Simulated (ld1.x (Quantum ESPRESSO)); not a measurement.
# Pseudopotential generation for terbium: TM, PBEsol

Do these settings give a usable potential? It is generated, then checked for transferability, scattering, ghosts and hardness.

The numbers are computed with ld1.x (Quantum ESPRESSO) 7.5 (PBEsol, scalar-relativistic, spin-unpolarised reference atom).

## 1. The atom and the settings

Typed settings, in words:

```
element                 : terbium (Tb, Z = 65)
type                    : norm-conserving Troullier–Martins (Kleinman–Bylander form)
frozen core             : [Xe]
valence charge          : 11
reference configuration : 4f9 5d0 6s1.75 6p0 (charge +0.25)
partial waves           : 6p (bound, empty): rc 3.55 bohr; 5d (bound, empty): rc 2.85 bohr; 4f (bound): rc 1.10 bohr; 6s (bound): rc 3.70 bohr
local potential         : the s channel
core correction         : not asked for
```

An earlier all-electron run gives the scale for the radii.

All-electron outer shells of the reference configuration (PBEsol, scalar-relativistic, ld1.x):

```
shell  level (eV)  outermost node (bohr)  outermost maximum (bohr)
   5s      -49.01                   0.64                      1.18
   5p      -26.34                   0.69                      1.35
   6s       -4.92                   1.60                      3.45
   4f       -4.55                      –                      0.56
   5d       -2.63                   0.78                      2.09
   6p       -2.14                   1.95                      4.60
```

## 2. The generation run

File Tb.in:

```
 &input
   title='Tb', zed=65., rel=1, dft='PBESOL', iswitch=3,
   config='[Xe] 4f9 5d0 6s1.75 6p0',
   nld=4, rlderiv=4.00, eminld=-2.0, emaxld=5.0, deld=0.02
 /
 &inputp
   pseudotype=2, tm=.true., lloc=0,
   nlcc=.false.,
   file_pseudopw='Tb.UPF', file_wfcaegen='ae.wfc', file_wfcncgen='nc.wfc', file_beta='beta', file_chi='chi'
 /
4
6P  2  1   0.00   0.00  3.55  3.55  0.0
5D  3  2   0.00   0.00  2.85  2.85  0.0
4F  4  3   9.00   0.00  1.10  1.10  0.0
6S  1  0   1.75   0.00  3.70  3.70  0.0
 &test
   configts(1)='4f9 5d0 6s1.75 6p0'
 /
```

Started as:

```sh
$ ld1.x < Tb.in > Tb.out
```

The output, Tb.out (without the banner and most projector matrices):

```text
     Program LD1 v.7.5
     --------------------------- All-electron run ----------------------------

     Tb
     scalar relativistic calculation

     atomic number is 65.00
     dft =PBESOL   lsd =0 sic =0 latt =0  beta=0.20 tr2=1.0E-14
     Exchange-correlation= PBESOL
                           (   1   4  10   8   0   0   0)
     mesh =1263 r(mesh) =  99.54529 a.u. xmin = -7.00 dx = 0.01250
     1 Ry =  13.60569312 eV, c = 137.03599908

     n l     nl                  e(Ry)          e(Ha)          e(eV)
     1 0     1S 1( 2.00)     -3810.3438     -1905.1719    -51842.3684
     2 0     2S 1( 2.00)      -631.7448      -315.8724     -8595.3260
     2 1     2P 1( 6.00)      -561.4163      -280.7081     -7638.4574
     3 0     3S 1( 2.00)      -140.1843       -70.0922     -1907.3050
     3 1     3P 1( 6.00)      -118.4999       -59.2499     -1612.2728
     4 0     4S 1( 2.00)       -27.8311       -13.9155      -378.6612
     4 1     4P 1( 6.00)       -20.6920       -10.3460      -281.5286
     3 2     3D 1(10.00)       -90.2423       -45.1212     -1227.8096
     5 0     5S 1( 2.00)        -3.6024        -1.8012       -49.0127
     5 1     5P 1( 6.00)        -1.9362        -0.9681       -26.3438
     4 2     4D 1(10.00)       -10.8979        -5.4489      -148.2734
     4 3     4F 1( 9.00)        -0.3343        -0.1671        -4.5479
     5 2     5D 1( 0.00)        -0.1931        -0.0966        -2.6278
     6 0     6S 1( 1.75)        -0.3616        -0.1808        -4.9193
     6 1     6P 1( 0.00)        -0.1574        -0.0787        -2.1421

     final scf error:  8.8E-15 reached in  31 iterations

     Etot =  -23409.950585 Ry,  -11704.975293 Ha, -318508.603688 eV

     Ekin =   25196.486046 Ry,   12598.243023 Ha,  342815.656917 eV
     Encl =  -57214.219850 Ry,  -28607.109925 Ha, -778439.117555 eV
     Eh   =    9111.573122 Ry,    4555.786561 Ha,  123969.267760 eV
     Exc  =    -503.789902 Ry,    -251.894951 Ha,   -6854.410810 eV

     normalization and overlap integrals

     s(1S/1S) =  1.000000  <r> =   0.0215  <r2> =    0.0006  r(max) =   0.0136
     s(2S/2S) =  1.000000  <r> =   0.0915  <r2> =    0.0099  r(max) =   0.0772
     s(2P/2P) =  1.000000  <r> =   0.0809  <r2> =    0.0080  r(max) =   0.0632
     s(3S/3S) =  1.000000  <r> =   0.2395  <r2> =    0.0655  r(max) =   0.2205
     s(3P/3P) =  1.000000  <r> =   0.2382  <r2> =    0.0657  r(max) =   0.2150
     s(4S/4S) =  1.000000  <r> =   0.5416  <r2> =    0.3311  r(max) =   0.5031
     s(4P/4P) =  1.000000  <r> =   0.5738  <r2> =    0.3746  r(max) =   0.5289
     s(3D/3D) =  1.000000  <r> =   0.2166  <r2> =    0.0551  r(max) =   0.1761
     s(5S/5S) =  1.000000  <r> =   1.3263  <r2> =    1.9820  r(max) =   1.1772
     s(5P/5P) =  1.000000  <r> =   1.5725  <r2> =    2.8199  r(max) =   1.3507
     s(4D/4D) =  1.000000  <r> =   0.6240  <r2> =    0.4521  r(max) =   0.5491
     s(4F/4F) =  1.000000  <r> =   0.9081  <r2> =    1.1538  r(max) =   0.5561
     s(5D/5D) =  1.000000  <r> =   3.1949  <r2> =   12.7970  r(max) =   2.0920
     s(6S/6S) =  1.000000  <r> =   4.0314  <r2> =   18.4228  r(max) =   3.4491
     s(6P/6P) =  1.000000  <r> =   5.5175  <r2> =   34.7972  r(max) =   4.5980

     ------------------------ End of All-electron run ------------------------

     --------------------- Generating NC pseudopotential ---------------------

      Generating local pot.: lloc=0, matching radius rcloc =   3.7000

      Wfc   6P  rcut= 3.581  Using Troullier-Martins method

      Wfc   5D  rcut= 2.859  Using Troullier-Martins method

      Wfc   4F  rcut= 1.106  Using Troullier-Martins method

     ------------------- End of pseudopotential generation -------------------

     [... the all-electron block is printed once more ...]


     Computing logarithmic derivative in   3.98239

       Warning: n=4, l=3 expected 0 nodes, found 1
       Setting wfc to zero for this iteration
       (This warning will only be printed once per wavefunction)

     Message from routine run_pseudo:
     Warning: convergence not achieved
     Computing logarithmic derivative in   3.98239
     Computing the partial wave expansion
       no projector for channel:   0
     R is outside the sphere for l=    1 j= 0.00
     R is outside the sphere for l=    2 j= 0.00
     R is outside the sphere for l=    3 j= 0.00

     ---------------------- Testing the pseudopotential ----------------------

     Tb
     scalar relativistic calculation

     atomic number is 65.00   valence charge is 11.00
     dft =PBESOL   lsd =0 sic =0 latt =0  beta=0.20 tr2=1.0E-14
     mesh =1263 r(mesh) =  99.54529 xmin = -7.00 dx = 0.01250

     n l     nl             e AE (Ry)        e PS (Ry)    De AE-PS (Ry)
     4 3     4F   1( 9.00)       -0.33427       -0.33423       -0.00004
     3 2     5D   1( 0.00)       -0.19314       -0.19314       -0.00000
     1 0     6S   1( 1.75)       -0.36156       -0.36156        0.00000
     2 1     6P   1( 0.00)       -0.15744       -0.15744       -0.00000

     eps = 1.1E-10  iter =201

     Etot =  -23409.950585 Ry,  -11704.975293 Ha, -318508.603688 eV
     Etotps =   -91.158715 Ry,     -45.579358 Ha,   -1240.277503 eV

     Ekin =     285.733020 Ry,     142.866510 Ha,    3887.595786 eV
     Encl =    -156.247349 Ry,     -78.123675 Ha,   -2125.853488 eV
     Ehrt =      92.183272 Ry,      46.091636 Ha,    1254.217310 eV
     Ecxc =     -15.353784 Ry,      -7.676892 Ha,    -208.898878 eV
     Epseu=    -297.473873 Ry,    -148.736937 Ha,   -4047.338233 eV

     ---------------------- End of pseudopotential test ----------------------
```

Run time: 3.4 s. Hardware: 1 thread of Neoverse-V2, shared host. (Generation and the later configuration tests together.)

Partial waves on a coarse radial grid (AE all-electron, PS pseudo):

```tsv
r (bohr)	6s AE	6s PS
0.185	-0.1065	0.0131
0.370	0.1362	0.0269
0.555	0.0786	0.0423
0.740	-0.1213	0.0599
0.925	-0.2403	0.0807
1.110	-0.2495	0.1056
1.295	-0.1827	0.1356
1.480	-0.0770	0.1713
1.665	0.0410	0.2131
1.850	0.1552	0.2606
2.035	0.2571	0.3123
2.220	0.3432	0.3659
2.405	0.4129	0.4181
2.590	0.4670	0.4652
2.775	0.5071	0.5043
2.960	0.5351	0.5334
3.145	0.5527	0.5521
3.330	0.5615	0.5614
3.515	0.5627	0.5627
3.700	0.5576	0.5576
3.885	0.5473	0.5473
4.070	0.5327	0.5327
4.255	0.5147	0.5147
4.440	0.4940	0.4940
4.625	0.4715	0.4715
4.810	0.4476	0.4476
```

## 3. Testing the new file in other configurations

File Tb.test.in:

```
 &input
   title='Tb', zed=65., rel=1, dft='PBESOL', iswitch=2,
   config='[Xe] 4f9 5d0 6s1.75 6p0'
 /
 &test
   file_pseudo='Tb.UPF', nconf=8,
   configts(1)='4f9 5d0 6s1.75 6p0',
   configts(2)='4f9 5d0 6s2 6p0',
   configts(3)='4f9 5d0 6s1 6p0',
   configts(4)='4f9 5d0 6s0 6p0',
   configts(5)='4f8 5d1 6s2 6p0',
   configts(6)='4f9 5d1 6s1 6p0',
   configts(7)='4f9 5d0 6s0 6p2',
   configts(8)='4f8 5d1 6s1 6p0'
 /
```

Started as:

```sh
$ ld1.x < Tb.test.in > Tb.test.out
```

Tb.test.out, the pseudopotential blocks, each with the warnings that came before it:

```text
     Warning: convergence not achieved
     Warning: n=4, l=3 expected 0 nodes, found 1
     ---------------------- Testing the pseudopotential ----------------------

     Tb
     scalar relativistic calculation

     atomic number is 65.00   valence charge is 11.00
     dft =PBESOL   lsd =0 sic =0 latt =0  beta=0.20 tr2=1.0E-14
     mesh =1263 r(mesh) =  99.54529 xmin = -7.00 dx = 0.01250

     n l     nl             e AE (Ry)        e PS (Ry)    De AE-PS (Ry)
     4 3     4F   1( 9.00)       -0.33427       -0.33423       -0.00004
     3 2     5D   1( 0.00)       -0.19314       -0.19314       -0.00000
     1 0     6S   1( 1.75)       -0.36156       -0.36156        0.00000
     2 1     6P   1( 0.00)       -0.15744       -0.15744       -0.00000

     eps = 1.8E-10  iter =201

     Etot =  -23409.950585 Ry,  -11704.975293 Ha, -318508.603689 eV
     Etotps =   -91.158715 Ry,     -45.579358 Ha,   -1240.277502 eV

     Ekin =     285.733020 Ry,     142.866510 Ha,    3887.595786 eV
     Encl =    -156.247349 Ry,     -78.123675 Ha,   -2125.853487 eV
     Ehrt =      92.183272 Ry,      46.091636 Ha,    1254.217309 eV
     Ecxc =     -15.353784 Ry,      -7.676892 Ha,    -208.898878 eV
     Epseu=    -297.473873 Ry,    -148.736937 Ha,   -4047.338232 eV

     ---------------------- End of pseudopotential test ----------------------

     Warning: convergence not achieved
     ---------------------- Testing the pseudopotential ----------------------

     Tb
     [...]
     n l     nl             e AE (Ry)        e PS (Ry)    De AE-PS (Ry)
     4 3     4F   1( 9.00)       -0.22576       -0.22664        0.00088
     3 2     5D   1( 0.00)       -0.09690       -0.09717        0.00027
     1 0     6S   1( 2.00)       -0.27360       -0.27346       -0.00014
     2 1     6P   1( 0.00)       -0.08480       -0.08456       -0.00024

     eps = 9.4E-10  iter =201

     Etot =  -23410.029872 Ry,  -11705.014936 Ha, -318509.682433 eV
     Etotps =   -91.238022 Ry,     -45.619011 Ha,   -1241.356530 eV
     dEtot_ae =      -0.079286 Ry
     dEtot_ps =      -0.079307 Ry,   Delta E=       0.000021 Ry

     [...]
     ---------------------- End of pseudopotential test ----------------------

     Warning: convergence not achieved
     ---------------------- Testing the pseudopotential ----------------------

     Tb
     [...]
     n l     nl             e AE (Ry)        e PS (Ry)    De AE-PS (Ry)
     4 3     4F   1( 9.00)       -0.69342       -0.69082       -0.00260
     3 2     5D   1( 0.00)       -0.51242       -0.50989       -0.00253
     1 0     6S   1( 1.00)       -0.64166       -0.64076       -0.00090
     2 1     6P   1( 0.00)       -0.39401       -0.39502        0.00101

     eps = 1.9E-10  iter =201

     Etot =  -23409.575763 Ry,  -11704.787881 Ha, -318503.503969 eV
     Etotps =   -90.783815 Ry,     -45.391908 Ha,   -1235.176729 eV
     dEtot_ae =       0.374823 Ry
     dEtot_ps =       0.374900 Ry,   Delta E=      -0.000077 Ry

     [...]
     ---------------------- End of pseudopotential test ----------------------

     ---------------------- Testing the pseudopotential ----------------------

     Tb
     [...]
     n l     nl             e AE (Ry)        e PS (Ry)    De AE-PS (Ry)
     4 3     4F   1( 9.00)       -1.23856       -1.22894       -0.00962  !
     3 2     5D   1( 0.00)       -0.99389       -0.96789       -0.02600  !
     1 0     6S   1( 0.00)       -1.04021       -1.00311       -0.03710  !
     2 1     6P   1( 0.00)       -0.72765       -0.69986       -0.02779  !

     eps = 1.9E-15  iter =  7

     Etot =  -23408.736860 Ry,  -11704.368430 Ha, -318492.090118 eV
     Etotps =   -89.958216 Ry,     -44.979108 Ha,   -1223.943880 eV
     dEtot_ae =       1.213725 Ry
     dEtot_ps =       1.200499 Ry,   Delta E=       0.013226 Ry

     [...]
     ---------------------- End of pseudopotential test ----------------------

     Warning: convergence not achieved
     ---------------------- Testing the pseudopotential ----------------------

     Tb
     [...]
     n l     nl             e AE (Ry)        e PS (Ry)    De AE-PS (Ry)
     4 3     4F   1( 8.00)       -0.66181       -0.90872        0.24691  !
     3 2     5D   1( 1.00)       -0.17974       -0.20889        0.02915  !
     1 0     6S   1( 2.00)       -0.30987       -0.30614       -0.00373
     2 1     6P   1( 0.00)       -0.09648       -0.08792       -0.00855  !

     eps = 1.7E-10  iter =201

     Etot =  -23409.727137 Ry,  -11704.863568 Ha, -318505.563513 eV
     Etotps =   -90.831704 Ry,     -45.415852 Ha,   -1235.828287 eV
     dEtot_ae =       0.223449 Ry
     dEtot_ps =       0.327011 Ry,   Delta E=      -0.103562 Ry

     [...]
     ---------------------- End of pseudopotential test ----------------------

     Warning: convergence not achieved
     ---------------------- Testing the pseudopotential ----------------------

     Tb
     [...]
     n l     nl             e AE (Ry)        e PS (Ry)    De AE-PS (Ry)
     4 3     4F   1( 9.00)       -0.16653       -0.15042       -0.01611  !
     3 2     5D   1( 1.00)       -0.06920       -0.07039        0.00119
     1 0     6S   1( 1.00)       -0.25536       -0.25498       -0.00038
     2 1     6P   1( 0.00)       -0.08058       -0.08039       -0.00019

     eps = 8.7E-10  iter =201

     Etot =  -23409.847738 Ry,  -11704.923869 Ha, -318507.204377 eV
     Etotps =   -91.056873 Ry,     -45.528436 Ha,   -1238.891866 eV
     dEtot_ae =       0.102848 Ry
     dEtot_ps =       0.101842 Ry,   Delta E=       0.001005 Ry

     [...]
     ---------------------- End of pseudopotential test ----------------------

     ---------------------- Testing the pseudopotential ----------------------

     Tb
     [...]
     n l     nl             e AE (Ry)        e PS (Ry)    De AE-PS (Ry)
     4 3     4F   1( 9.00)       -0.42292       -0.43126        0.00834  !
     3 2     5D   1( 0.00)       -0.23846       -0.23440       -0.00406
     1 0     6S   1( 0.00)       -0.37613       -0.37121       -0.00492
     2 1     6P   1( 2.00)       -0.16759       -0.16633       -0.00126

     eps = 8.8E-15  iter = 13

     Etot =  -23409.632841 Ry,  -11704.816420 Ha, -318504.280554 eV
     Etotps =   -90.843444 Ry,     -45.421722 Ha,   -1235.988020 eV
     dEtot_ae =       0.317745 Ry
     dEtot_ps =       0.315271 Ry,   Delta E=       0.002473 Ry

     [...]
     ---------------------- End of pseudopotential test ----------------------

     Warning: convergence not achieved
     ---------------------- Testing the pseudopotential ----------------------

     Tb
     [...]
     n l     nl             e AE (Ry)        e PS (Ry)    De AE-PS (Ry)
     4 3     4F   1( 8.00)       -1.13323       -1.38977        0.25654  !
     3 2     5D   1( 1.00)       -0.61526       -0.65544        0.04018  !
     1 0     6S   1( 1.00)       -0.69272       -0.69502        0.00230
     2 1     6P   1( 0.00)       -0.42253       -0.41558       -0.00696  !

     eps = 1.2E-11  iter =201

     Etot =  -23409.229536 Ry,  -11704.614768 Ha, -318498.793315 eV
     Etotps =   -90.334744 Ry,     -45.167372 Ha,   -1229.066810 eV
     dEtot_ae =       0.721049 Ry
     dEtot_ps =       0.823971 Ry,   Delta E=      -0.102922 Ry

     [...]
     ---------------------- End of pseudopotential test ----------------------
```

The tests as a table, with energies relative to 4f9 5d0 6s1.75 6p0. A star marks tests that logged a warning.

```tsv
valence configuration	charge	ΔE all-electron (eV)	error AE − PS (meV)
4f9 5d0 6s2 6p0 *	0	-1.079	+0.3
4f9 5d0 6s1 6p0 *	+1	5.100	-1.0
4f9 5d0 6s0 6p0	+2	16.514	+180
4f8 5d1 6s2 6p0 *	0	3.040	-1409
4f9 5d1 6s1 6p0 *	0	1.399	+14
4f9 5d0 6s0 6p2	0	4.323	+34
4f8 5d1 6s1 6p0 *	+1	9.810	-1400
```

## 4. Scattering by logarithmic derivatives

Taken from the files of the generation run. The phase is arctan(r·u′/u) with u = r·R, unwrapped, with energies in Ry. A pole is an energy at which the radial function vanishes at the test radius. The pseudo phase is shifted by a multiple of π to meet the all-electron one at the reference energy. Levels narrower than the energy grid can be missing from the poles. The last column is the largest difference on the grid between −1 and +1 Ry.

| channel | radius (bohr) | reference (Ry) | poles AE | poles PS | window around the reference with phases within 0.05 rad (Ry) | largest difference near zero (rad) |
| --- | --- | --- | --- | --- | --- | --- |
| s | 3.98 | -0.36 | 0.42, 4.21 | 0.38, 2.74 | below 1.0 | 0.039 |
| p | 3.98 | -0.16 | -1.92, 1.17 | 0.98, 4.44 | -1.8 to 1.1 | 0.039 |
| d | 3.98 | -0.19 | 0.06, 2.62 | 0.06, 3.18 | below 0.7 | 0.153 |
| f | 3.98 | -0.33 | -0.33, 1.82, 4.87 | -0.33, 2.56 | below 0.3 | 0.752 |

Phases (rad) along the scan:

```tsv
E (Ry)	f AE	f PS	d AE	d PS
-2.00	1.405	1.406	1.385	1.385
-1.52	1.385	1.386	1.353	1.354
-1.04	1.356	1.357	1.295	1.296
-0.56	1.302	1.306	1.112	1.114
-0.08	-1.905	-1.891	-1.351	-1.349
0.40	-2.184	-2.094	-1.793	-1.776
0.88	-3.775	-3.023	-2.273	-2.120
1.36	-4.543	-4.308	-4.139	-3.719
1.84	-4.718	-4.575	-4.550	-4.443
2.32	-4.839	-4.678	-4.667	-4.601
2.80	-5.086	-4.742	-4.736	-4.674
3.28	-7.013	-4.801	-4.799	-4.721
3.76	-7.659	-4.878	-4.891	-4.762
4.24	-7.779	-5.050	-5.161	-4.806
4.72	-7.839	-6.095	-7.055	-4.870
```

## 5. Cutoff and ghost test in a Bessel basis

A separate test, outside the generator: the pseudo-atom's Hamiltonian at the reference potential is diagonalised in spherical Bessel functions j_l(qr) that vanish at 20 bohr, with q² up to the cutoff.

All-electron valence levels (Ry): 6p -0.1574, 5d -0.1931, 4f -0.3343, 6s -0.3616. The lowest levels of each channel (Ry) by cutoff; the last column sums, over occupied levels, occupation times the distance from the level at 400 Ry. A positive value at high cutoff is not a bound level.

```tsv
cutoff (Ry)	p #1	d #1	f #1	s #1	Σ f·Δε (mRy)
8	-0.1573	-0.1409	0.0576	-0.3612	3524.7
25	-0.1574	-0.1931	0.0576	-0.3616	3524.0
50	-0.1574	-0.1931	0.0576	-0.3616	3524.0
100	-0.1574	-0.1931	0.0576	-0.3616	3524.0
180	-0.1574	-0.1931	-0.0811	-0.3616	2275.7
300	-0.1574	-0.1931	-0.3336	-0.3616	3.3
400	-0.1574	-0.1931	-0.3339	-0.3616	0.0
```

The sum stays within 10 mRy from 300 Ry and within 1 mRy only somewhere over 300 Ry. The sum leaves out empty levels, which can need more. Ghost test: no level below the all-electron spectrum of its channel (p, d, f, s tested).

## 6. What came out

| quantity | value |
| --- | --- |
| cutoffs for 10 and 1 mRy, occupied levels | 300 Ry and over 300 Ry |
| bound ghosts | none found |
| largest test error (AE − PS) | -1409 meV, for 4f8 5d1 6s2 6p0 (one of 6 tests with a warning) |
| largest phase difference near zero energy, channels read | 0.752 rad |

By total energies transferability is poor: the largest error is 1409 meV on 3.0 eV, for 4f8 5d1 6s2 6p0. It counts as very hard, with 300 Ry needed at the looser tolerance. The tighter tolerance needs over 300 Ry, and converged work needs a cutoff nearer that. The slowest occupied level is 4f: taken alone it needs 300 Ry to come within 1 mRy, against 8 Ry for 6s. It is free of bound ghosts as far as tested. Of the channels read, f scatters worst near zero energy, by up to 0.75 rad.
